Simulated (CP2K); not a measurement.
# GFN1-xTB run of CH5AlO2 (SMILES C[Al](O)O)

What is the vertical ionisation energy of CH5AlO2 at GFN1-xTB? 

The calculation is run with CP2K 2026.2.

7 further runs of the same task are left out: 6 that didn't finish, 1 set aside as unsound or not needed.

## (1) The molecule

CH5AlO2: 9 atoms, total charge 0, spin state singlet. SMILES: `C[Al](O)O`. The coordinates come from a PBE0-D4/def2-TZVP relaxation. This is one conformer, not always the lowest.

Bond lengths: C1–Al2 1.933 Å, Al2–O3 1.698 Å, Al2–O4 1.698 Å, C1–H5 1.093 Å, C1–H6 1.092 Å, C1–H7 1.094 Å, O3–H8 0.954 Å, O4–H9 0.955 Å. Some angles: C1–Al2–O3 118.6°, C1–Al2–O4 119.1°, O3–Al2–O4 122.3°, Al2–C1–H5 111.1°, Al2–C1–H6 111.7°, Al2–C1–H7 110.8°, Al2–O3–H8 125.6°, Al2–O4–H9 125.4°, H5–C1–H6 108.4°, H5–C1–H7 106.8°.

## (2) The energy at GFN1-xTB

Input file mol.inp:

```
&GLOBAL
    PROJECT_NAME mol
    RUN_TYPE ENERGY
    PRINT_LEVEL MEDIUM
&END
&FORCE_EVAL
    METHOD Quickstep
    &DFT
        CHARGE 0
        MULTIPLICITY 1
        &QS
            METHOD XTB
            EPS_DEFAULT 1.0E-10
            &XTB
                GFN_TYPE 1
                CHECK_ATOMIC_CHARGES F
            &END
        &END
        &POISSON
            PERIODIC NONE
            POISSON_SOLVER ANALYTIC
        &END
        &SCF
            SCF_GUESS ATOMIC
            EPS_SCF 1.0E-07
            MAX_SCF 100
            ADDED_MOS 4
            &DIAGONALIZATION
                ALGORITHM STANDARD
            &END
            &MIXING
                METHOD BROYDEN_MIXING
                ALPHA 0.4
                NBUFFER 8
            &END
            &SMEAR ON
                METHOD FERMI_DIRAC
                ELECTRONIC_TEMPERATURE [K] 300
            &END
        &END
        &PRINT
            &MOMENTS
                PERIODIC F
                REFERENCE COM
                MAX_MOMENT 1
            &END
            &MO ON
                ENERGIES T
                OCCUPATION_NUMBERS T
                NDIGITS 6
                &EACH
                    QS_SCF 0
                &END
                ADD_LAST NUMERIC
            &END
            &HIRSHFELD OFF
            &END
        &END
    &END
    &SUBSYS
        &CELL
            ABC [angstrom] 12 14.3 14.4
            PERIODIC NONE
        &END
        &COORD
            C      5.942795     8.539225     5.979830
            Al     5.966615     7.126495     7.299550
            O      6.925645     5.756535     7.007200
            O      5.034165     7.297855     8.708060
            H      5.740935     8.141755     4.981620
            H      5.187255     9.292915     6.210180
            H      6.913745     9.040605     5.929220
            H      7.016235     5.007085     7.591240
            H      4.983765     6.662155     9.418380
        &END
    &END
&END
```

Command:

```
OMP_NUM_THREADS=1 cp2k.psmp -i mol.inp > mol.out 2>&1
```

Standard output:

```text
CP2K| version string:                                       CP2K version 2026.2
 CP2K| Input file name                                                   mol.inp

 GLOBAL| Basis set file name                                           BASIS_SET
 GLOBAL| Potential file name                                           POTENTIAL
 GLOBAL| Coordinate file name                                      __STD_INPUT__
 GLOBAL| Method name                                                        CP2K
 GLOBAL| Project name                                                        mol
 GLOBAL| Run type                                                         ENERGY
 GLOBAL| FFT library                                                       FFTW3
 GLOBAL| Diagonalization library                                       ScaLAPACK
 GLOBAL| Global print level                                               MEDIUM
 GLOBAL| Total number of message passing processes                             1
 GLOBAL| Number of threads for this process                                    1
 GLOBAL| CPU model name                     Intel(R) Xeon(R) Processor @ 2.70GHz

 CELL| Volume [angstrom^3]:                                          2471.040000
 CELL| Vector a [angstrom]:      12.000     0.000     0.000   |a| =    12.000000
 CELL| Vector b [angstrom]:       0.000    14.300     0.000   |b| =    14.300000
 CELL| Vector c [angstrom]:       0.000     0.000    14.400   |c| =    14.400000
 CELL| Angle (b,c), alpha [degree]:                                    90.000000
 CELL| Angle (a,c), beta  [degree]:                                    90.000000
 CELL| Angle (a,b), gamma [degree]:                                    90.000000
 CELL| Numerically orthorhombic:                                             YES
 CELL| Periodicity                                                          NONE

 GENERATE|  Preliminary Number of Bonds generated:                             0
 GENERATE|  Achieved consistency in connectivity generation.

 xTB| Parameter file                                             xTB1_parameters
 xTB| Basis expansion STO-NG                                                   6
 xTB| Basis expansion STO-NG for Hydrogen                                      4
 xTB| Repulsive pair potential accuracy                               0.1000E-09
 xTB| Repulsive enhancement factor                                      0.000000
 xTB| Halogen interaction potential                                            T
 xTB| Halogen interaction potential cutoff radius                         20.000
 xTB| Nonbonded interactions                                                   F
 xTB| vdW potential type:                                              DFTD3(BJ)
 xTB| D3 Dispersion: Parameter                                         dftd3.dat
 xTB| Huckel constants ks kp kd                        1.850     2.250     2.000
 xTB| Huckel constants ksp k2sh                                  2.080     2.850
 xTB| Mataga-Nishimoto exponent                                            2.000
 xTB| Repulsion potential exponent                                         1.500
 xTB| Coordination number scaling kcn(s) kcn(p) kc     0.006    -0.003    -0.005
 xTB| Electronegativity scaling                                           -0.007
 xTB| Halogen potential scaling kxr kx2                          1.300     0.440
 xTB| SCC mixer:                                                       AUTO
 xTB| tblite accuracy:                                                 1.000E+00
 xTB| tblite SCC mixer damping:                                            0.400
 xTB| tblite SCC mixer iterations:                                           250
 xTB| tblite SCC mixer memory:                                               250
 xTB| tblite SCC mixer solver:                                         GVD
 xTB| tblite SCC mixer omega0:                                         1.000E-02
 xTB| tblite SCC mixer min weight:                                     1.000E+00
 xTB| tblite SCC mixer max weight:                                     1.000E+05
 xTB| tblite SCC mixer weight factor:                                  1.000E-02

 vdW POTENTIAL|                                                   Pair Potential
 vdW POTENTIAL|          DFT-D3 (Version 3.1)
 vdW POTENTIAL|          Potential Form: S. Grimme et al, JCP 132: 154104 (2010)
 vdW POTENTIAL|          BJ Damping: S. Grimme et al, JCC 32: 1456 (2011)
 vdW POTENTIAL|          Cutoff Radius [Bohr]:                             15.00
 vdW POTENTIAL|          s6 Scaling Factor:                               1.0000
 vdW POTENTIAL|          a1 Damping Factor:                               0.6300
 vdW POTENTIAL|          s8 Scaling Factor:                               2.4000
 vdW POTENTIAL|          a2 Damping Factor:                               5.0000
 vdW POTENTIAL|          Cutoff for CN calculation:                   0.1000E-05

 ATOMIC KIND INFORMATION

  1. Atomic kind: C                                     Number of atoms:       1

     Orbital Basis Set                                             Carbon_STO-6G

       Number of orbital shell sets:                                           2
       Number of orbital shells:                                               2
       Number of primitive Cartesian functions:                               12
       Number of Cartesian basis functions:                                    4
       Number of spherical basis functions:                                    4
       Norm type:                                                              2

[... 121 lines left out ...]
  Step     Update method      Time    Convergence         Total energy    Change
[... 63 lines left out ...]
    63 Broy./Diag. 0.40E+00    0.0     0.00000016       -15.6057065669 -2.44E-08
    64 Broy./Diag. 0.40E+00    0.0     0.00000020       -15.6057065901 -2.32E-08
    65 Broy./Diag. 0.40E+00    0.0     0.00000008       -15.6057066552 -6.51E-08

  *** SCF run converged in    65 steps ***

  Core Hamiltonian energy:                                    -15.82309638395677
  Repulsive potential energy:                                   0.11797141798649
  Electronic energy:                                            0.09470288619983
  DFTB3 3rd order energy:                                       0.00670322043327
  Dispersion energy:                                           -0.00198779585241
  Correction for halogen bonding:                               0.00000000000000
  Electronic entropic energy:                                  -0.00000000000000
  Fermi energy:                                                -0.25412872252176

  Total energy:                                               -15.60570665518959
  Total energy (extrapolated to T->0):                        -15.60570665518959

 MULLIKEN POPULATION ANALYSIS

  # Atom   Element   Kind        Atomic population                    Net charge
       1     C          1                 4.158405                     -0.158405
       2     Al         2                 2.447081                      0.552919
       3     O          3                 6.620900                     -0.620900
[... 5 lines of this table left out ...]
       9     H          4                 0.653332                      0.346668
 # Total charge                          24.000000                     -0.000000

 TB_DIPOLE| Dipole type                                             non-periodic
 TB_DIPOLE| Ref. Point [Bohr]      11.27894927      13.47515145      13.78473602
 TB_DIPOLE| Moment [a.u.]           0.01226359      -0.21613557       0.20421470
 TB_DIPOLE| Moment [Debye]          0.03117093      -0.54936176       0.51906194
 TB_DIPOLE| Derivative [a.u.]       0.00000000       0.00000000       0.00000000

 MO| EIGENVALUES AND OCCUPATION NUMBERS
 MO|
 MO|  Index      Eigenvalue [a.u.]        Eigenvalue [eV]             Occupation
 MO|      1              -0.744712             -20.264632               2.000000
 MO|      2              -0.731966             -19.917805               2.000000
 MO|      3              -0.616835             -16.784922               2.000000
[... 12 lines of this table left out ...]
 MO|     16              -0.102842              -2.798471               0.000000
 MO| Sum:                                                              24.000000
 MO| E(Fermi):           -0.254129 a.u.         -6.915194 eV
 MO| Band gap:            0.221061 a.u.          6.015371 eV

 ENERGY| Total FORCE_EVAL ( QS ) energy [hartree]            -15.605706655189593

 MEMORY| Estimated peak process memory [MiB]                                 201

 -------------------------------------------------------------------------------
 ----                             MULTIGRID INFO                            ----
 -------------------------------------------------------------------------------
 total grid count     :          3422              cutoff [a.u.]            1.00

 -------------------------------------------------------------------------------
 -                                                                             -
 -                                T I M I N G                                  -
 -                                                                             -
 -------------------------------------------------------------------------------
 SUBROUTINE                       CALLS  ASD         SELF TIME        TOTAL TIME
                                MAXIMUM       AVERAGE  MAXIMUM  AVERAGE  MAXIMUM
 CP2K                                 1  1.0    0.013    0.013    0.264    0.264
 qs_energies                          1  2.0    0.000    0.000    0.156    0.156
 scf_env_do_scf                       1  3.0    0.000    0.000    0.149    0.149
 scf_env_do_scf_inner_loop           65  4.0    0.005    0.005    0.149    0.149
 qs_scf_new_mos                      65  5.0    0.001    0.001    0.117    0.117
 qs_init_subsys                       1  2.0    0.002    0.002    0.093    0.093
 qs_dispersion_pairpot_init           1  3.0    0.081    0.081    0.081    0.081
 calculate_dm_sparse                 66  6.0    0.001    0.001    0.063    0.063
 cp_dbcsr_plus_fm_fm_t               66  7.0    0.001    0.001    0.062    0.062
 dbcsr_multiply_generic              66  8.0    0.003    0.003    0.045    0.045
 eigensolver                         66  6.0    0.004    0.004    0.033    0.033
 make_m2s                           132  9.0    0.001    0.001    0.024    0.024
 cp_fm_syevd                         66  7.0    0.000    0.000    0.023    0.023
 dbcsr_complete_redistribute        199  8.3    0.008    0.008    0.022    0.022
 copy_dbcsr_to_fm                    67  6.0    0.001    0.001    0.021    0.021
 -------------------------------------------------------------------------------

 -------------------------------------------------------------------------------
```

Wall time 1.5 s (1 thread of Intel Xeon at 2.70GHz, shared host); peak memory 0.2 GiB.

[end of part 1 of 2]
